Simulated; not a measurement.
# Si2O3: the cost of one run

Computed with an electronic-structure code (DFT PBE+D3(BJ), scalar-relativistic, plane waves, PAW, unless a step's input says otherwise).

11 further runs of the same task are left out: 11 set aside as unsound or not needed. Runs told in other sessions of the task aren't counted.

### Step 1. The structure to begin with

The structure is monoclinic, space group Pm (No. 6). Conventional cell: a = 4.435 Å, b = 2.675 Å, c = 19.107 Å, α = 90.00°, β = 90.00°, γ = 90.00°. Si (site symmetry m) is surrounded by 4 O at 1.83 to 1.93 Å. Si (site symmetry m) is surrounded by 3 O at 1.83 Å. Around O (site symmetry m) lie 3 Si at 1.83 Å. O (site symmetry m) is surrounded by 1 Si at 1.93 Å.

Structure file:

```
CELL_PARAMETERS angstrom
4.43482 0.00000 0.00000
0.00000 2.67474 0.00000
0.00000 0.00000 19.10719
ATOMIC_POSITIONS crystal
Si 0.16798 0.25000 0.31963
Si 0.66798 0.75000 0.20935
O 0.39202 0.75000 0.28058
O 0.89202 0.25000 0.24839
O 0.16798 0.25000 0.42064
```

This is the geometry of the first run shown, built on a cell relaxed beforehand with the same method.

### Step 2. The scan

Atoms count from 1 in the order of the input.

O is moved along a line over the surface and along the normal, above a rigid substrate.

The axes are (1) position of O5 along the diagonal of the surface cell, from above Si1: 8 values from 0.00 to 4.53 Å, periodic; (2) height of O5 above the plane of Si1: 8 values from −0.30 to 3.53 Å.

Nothing else is relaxed. Points are written as (first, second).

### Step 3. Grid point (0.00 Å, 1.93 Å)

The cell repeats along c, and a dipole correction in the vacuum removes the field between the copies.

Contents of input.yaml:

```yaml
crystal:
  lattice:
    - [4.4348229101, 0.0, 0.0]
    - [0.0, 2.6747402367, 0.0]
    - [0.0, 0.0, 19.1071906016]
  atoms:
    - { symbol: Si, position: [0.167983186, 0.25, 0.3196278683] }
    - { symbol: Si, position: [0.667983186, 0.75, 0.2093452713] }
    - { symbol: O, position: [0.392016814, 0.75, 0.280579773] }
    - { symbol: O, position: [0.892016814, 0.25, 0.2483933666] }
    - { symbol: O, position: [0.167983186, 0.25, 0.4206369617], spin: 2.0 }
basis:
  ecutwfc: 420
kpoints:
  mp_grid: { grid: [6, 10, 1] }
hamiltonian:
  xc: pbe
  pseudopotentials: { kind: paw, paw: { folder: soft_1 } }
  dispersion: d3bj
scf:
  occupations: { method: gaussian, width: 0.05 }
output:
  forces: true
  eigenvalues: true
  populations: true
  write_density: true
  write_potential: true
  elf: true
  volumetric_format: npy
magnetization:
  spin_polarized: true
efield:
  axis: 3
  dipole_correction: true
  ramp_width: 0.04
```

Launch:

```
> dft run input.yaml --threads 1 --pin off --max-ram 3072MiB --backend cpu --events-out ev --progress --plain --runs-dir out
```

**Question.** How long does this run take on 1 thread of Arm Neoverse N1, shared host, and how much memory does it need?

About 98 s, with a peak of 0.46 GiB.
